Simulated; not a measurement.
# W2Cl: one candidate of a structure search, part 3 of 3

Aim: relax a trial structure of W2Cl and see where it ends.

DFT PBE, scalar-relativistic, plane waves, PAW. The steps go on from the part before.

## 4. Coarse relaxation, continued

The end of the coarse run is made exact in the group found at a tolerance of 0.06 Å and reduced to its primitive cell.

File input.yaml:

```yaml
crystal:
  lattice:
    - [4.6172325853, 0.0, 0.0]
    - [-2.3086162927, 3.9986407141, 0.0]
    - [0.0, 0.0, 2.8595739756]
  atoms:
    - { symbol: W, position: [0.3333333333, 0.6666666667, 0.0] }
    - { symbol: W, position: [0.6666666667, 0.3333333333, 0.0] }
    - { symbol: Cl, position: [0.0, 0.0, 0.5] }
basis:
  ecutwfc: 420
kpoints:
  mp_grid: { grid: [6, 6, 6] }
hamiltonian:
  xc: pbe
scf:
  occupations: { method: gaussian, width: 0.1 }
  lower_state_search: "off"
output:
  forces: true
  stress: true
  eigenvalues: true
relax:
  adjacent_minimum: "off"
  f_tol: 0.04
  max_steps: 70
  cell: { stress_tol: 0.4 }
```

Run with:

```bash
dft run input.yaml --threads 1 --pin off --max-ram 2560MiB --backend cpu --events-out ev --progress --plain --runs-dir out
```

The log of the run, cut to the lines that bear on the results:

```text
[...]
relax step   5: F+E_penalty+E_count = -21845.01669066 eV  Δ(F+E_penalty+E_count) = +1.319e-4 eV  max|allowed force component| = 9.098e-17 eV/Å  Δτ_max = 0.0000 Å  P = +0.097 GPa  Ω = 52.155 Å³  stress off target by 1.15e-1 GPa  SCF on the basis re-selected at this cell (its energy is not [...]
SCF converged after 7 iterations
Free energy (F): -21845.016691 eV
[...]
E sigma→0 (E₀):  -21845.013286 eV
[...]
  cell:  # Å, volume = 52.1551 Å³
    - [4.649661059248124, 2.907013609331557e-11, 1.609100155022409e-18]
    - [-2.3248305296492373, 4.026724596281602, -8.045500775199176e-19]
    - [9.965581855367818e-19, -4.480636562023705e-34, 2.7856329771306885]
  atoms:
    - { symbol: W, position: [0.33333333333333337, 0.6666666666666667, -2.5428989713369355e-34] }
    - { symbol: W, position: [0.6666666666666667, 0.3333333333333333, 2.8888949165808538e-34] }
    - { symbol: Cl, position: [-9.62964972193618e-35, -4.013717997514531e-36, 0.5] }
```

It took 7.1 s on 1 thread of Intel Xeon Platinum 8375C at 2.90GHz (Ice Lake), shared host; peak memory 0.39 GiB.

## 5. Relaxation on the finer mesh

The end of the coarse run is made exact in the group found at a tolerance of 0.06 Å and reduced to its primitive cell.

File input.yaml:

```yaml
crystal:
  lattice:
    - [4.6496610592, 0.0, 0.0]
    - [-2.3248305296, 4.0267245963, 0.0]
    - [0.0, 0.0, 2.7856329771]
  atoms:
    - { symbol: W, position: [0.3333333333, 0.6666666667, 0.0] }
    - { symbol: W, position: [0.6666666667, 0.3333333333, 0.0] }
    - { symbol: Cl, position: [0.0, 0.0, 0.5] }
basis:
  ecutwfc: 420
kpoints:
  mp_grid: { grid: [12, 12, 16] }
hamiltonian:
  xc: pbe
scf:
  occupations: { method: gaussian, width: 0.1 }
output:
  forces: true
  stress: true
  eigenvalues: true
  write_density: true
  write_potential: true
  elf: true
  volumetric_format: npy
relax:
  adjacent_minimum: "off"
  f_tol: 0.01
  max_steps: 80
  cell: { stress_tol: 0.05 }
```

Run with:

```bash
dft run input.yaml --threads 1 --pin off --max-ram 2560MiB --backend cpu --events-out ev --progress --plain --runs-dir out
```

The log of the run, cut to the lines that bear on the results:

```text
Warning: RAYON_NUM_THREADS=1 ignored (pool sized by the plan → 1); use --threads N
[...]
[... 4 set-up lines as earlier in the session ...]
[...]
Crystal: 3 atoms, lattice volume = 52.155 Å³
[...]
  F+E_penalty+E_count = -21844.94650657 eV   max|allowed force component| = 5.551e-17 eV/Å   (the final SCF, on the basis selected at the relaxed cell)
  cell:  # Å, volume = 52.3535 Å³
    - [4.6506387044455835, 0.0, 0.0]
    - [-2.3253193522227917, 4.027571261873025, 0.0]
    - [0.0, 0.0, 2.795052842360049]
  atoms:
    - { symbol: W, position: [0.33333333333333337, 0.6666666666666667, 0.0] }
    - { symbol: W, position: [0.6666666666666665, 0.33333333333333337, 0.0] }
    - { symbol: Cl, position: [-1.660718678781023e-36, -3.321437357562046e-36, 0.5] }
```

It took 36 s on 1 thread of Intel Xeon Platinum 8375C at 2.90GHz (Ice Lake), shared host; peak memory 0.52 GiB.

Step by step:

| step | E - E(step 1) (eV/cell) | largest force component (eV/Å) | pressure (GPa) | volume (Å³) |
| --- | --- | --- | --- | --- |
| 1 | 0.0000 | 0.0000 | 0.56 | 52.16 |
| 2 | 0.0007 | 0.0000 | -0.93 | 52.67 |
| 3 | -0.0006 | 0.0000 | -0.02 | 52.35 |
| 4 | -0.0006 | 0.0000 | -0.02 | 52.35 |

Step 1 is the start. Step 4 repeats the geometry before it on a plane-wave basis chosen anew for that cell, so its energy need not be comparable with the rows above. Step 2 was tried and not accepted.

|  | before | after | change |
| --- | --- | --- | --- |
| a (Å) | 4.650 | 4.651 | 0.0 % |
| b (Å) | 4.650 | 4.651 | 0.0 % |
| c (Å) | 2.786 | 2.795 | +0.3 % |
| volume (Å³/atom) | 17.39 | 17.45 | +0.4 % |
| shortest distance (Å) | 2.684 | 2.685 | 0.0 % |
| space group (0.01 Å) | P6/mmm | P6/mmm | same |

Forces and stress were held to the start's 24 operations: a distortion of lower symmetry was not tested.

Density in a lattice plane of the grid's cell (edges 4.65 and 4.65 Å, at 0.000 of the third edge), which holds W.

Ten even steps from '0' (0.13 e/Å³) to '9' (5.40 e/Å³):
```
000000000001000000000000
000000000111110000000000
000000012344310000000000
000000246776420000000000
000002589998520000000000
000025998898410000000000
000147987896310000000000
001258999863100000000000
001257997531000011221100
001235553210001235553210
000112211000013579975210
000000000000136899985210
000000000001369878974100
000000000001489889952000
000000000002589998520000
000000000002467764200000
000000000001344321000000
000000000001111100000000
000000000000010000000000
000000000000000000000000
```
Columns run along the first of these edges and rows up along the second, over one cell in 24 and 20 even steps from the bottom left corner. Atoms in the plane (fractional): W at (0.33, 0.67), W at (0.67, 0.33).

ELF in the same plane.

Ten even steps from '0' (0.05) to '9' (0.77):
```
000000134566665431000000
000001124555543210000000
000001246777753110000000
000113689889973110000000
111137997479973111100000
333369940069953332110012
554589600279744543111123
764688634787556643222235
865689999865676445665446
875579997557875579997557
864456654467656899998656
753222234665578743688646
532111134544797200698545
321001123335996004996333
100000111137997479973111
000000001137998898631100
000000001135777764210000
000000001234555542110000
000000013456666543100000
000000124678887642100000
```
Columns run along the first of these edges and rows up along the second, over one cell in 24 and 20 even steps from the bottom left corner. Atoms in the plane (fractional): W at (0.33, 0.67), W at (0.67, 0.33).

Both are smooth fields of the valence electrons: close to the nuclei they are not physical.

Maxima of ELF outside the ion cores: 0.87 in the shell around Cl, 0.8 Å from Cl; 0.66 on the W–W line, 1.3 Å from W; 0.47 between the atoms, 1.9 Å from W.

## 6. Changing settings: basis.precision f64, xc lda, occupations.method cold, occupations.width 0.005, eigensolver.kind davidson, ecutwfc left out

File input.yaml:

```yaml
crystal:
  lattice:
    - [4.6506387044, 0.0, 0.0]
    - [-2.3253193522, 4.0275712619, 0.0]
    - [0.0, 0.0, 2.7950528424]
  atoms:
    - { symbol: W, position: [0.3333333333, 0.6666666667, 0.0] }
    - { symbol: W, position: [0.6666666667, 0.3333333333, 0.0] }
    - { symbol: Cl, position: [0.0, 0.0, 0.5] }
basis:
  precision: f64
kpoints:
  mp_grid: { grid: [12, 12, 16] }
hamiltonian:
  xc: lda
scf:
  occupations: { method: cold, width: 0.005 }
  eigensolver: { kind: davidson }
output:
  forces: true
  eigenvalues: true
  stress: true
```

Run with:

```bash
dft run input.yaml --threads 1 --pin off --max-ram 2560MiB --backend cpu --events-out ev --progress --plain --runs-dir out
```

The log of the run, cut to the lines that bear on the results:

```text
Warning: RAYON_NUM_THREADS=1 ignored (pool sized by the plan → 1); use --threads N
[...]
[... 3 set-up lines as earlier in the session ...]
Functional definition: SPW92
[...]
Crystal: 3 atoms, lattice volume = 52.354 Å³
Basis set: ecut = 420 eV, 1011 PW (Γ)
[...]
Fermi energy:    16.081760 eV
[...]
--- Forces (eV/Å), atoms counted from 1 ---
  atom   1  W     -0.00000000     0.00000000     0.00000000
  atom   2  W     -0.00000000    -0.00000000    -0.00000000
  atom   3  Cl     0.00000000    -0.00000000    -0.00000000
[...]
--- Stress (GPa, compression-positive) ---
      -10.278150      -0.000000      -0.000000
        0.000000     -10.278150      -0.000000
       -0.000000      -0.000000     -10.097769
  P = ⅓ Tr σ = -10.2180 GPa (-102.180 kbar)
--- Band table (eV; the first three rows and the last of 171) ---
[... band rows left out ...]
[...]
```

Wall time 11 s (1 thread of Intel Xeon Platinum 8375C at 2.90GHz (Ice Lake), shared host); peak memory 0.44 GiB.

```tsv
run	ending	energy change	pressure (GPa)	gap (eV)	force (eV/Å)	cycles	time
step 5	converged	-	0.0	0.00	0.00	-	36 s
variant	converged	not comparable	-10.2	0.00	0.00	6	11 s
```

Total energies don't compare across a change of functional; the pressure goes from 0.0 to -10.2 GPa. The smearing changed too.

## 7. Summary of results

The summary covers parts 1 to 3. Changes of volume or cell count from the first structure of part 1.

```
                                                              quantity                                                                       value
                                symmetry at the end (tolerance 0.05 Å)                                                space group P6/mmm (No. 191)
                                                     conventional cell  a = 4.651 Å, b = 4.651 Å, c = 2.795 Å, α = 90.00°, β = 90.00°, γ = 120.00°
                                                                volume                                                               17.45 Å³/atom
energy over the elements (uncorrected; H, N, O, F and Cl as molecules)                                                               +1.38 eV/atom
                                                       gap on the mesh                                                                none (metal)
```

**Reading.** The space group P6/mmm (No. 191) is kept, and the volume per atom shrinks by 20.5 % from the first guess. With a positive formation energy it can't be a ground state. No finished test with a distortion of lower symmetry is shown, so the end may be a saddle point. Spin-orbit coupling is left out for W. Other magnetic orders were not searched.
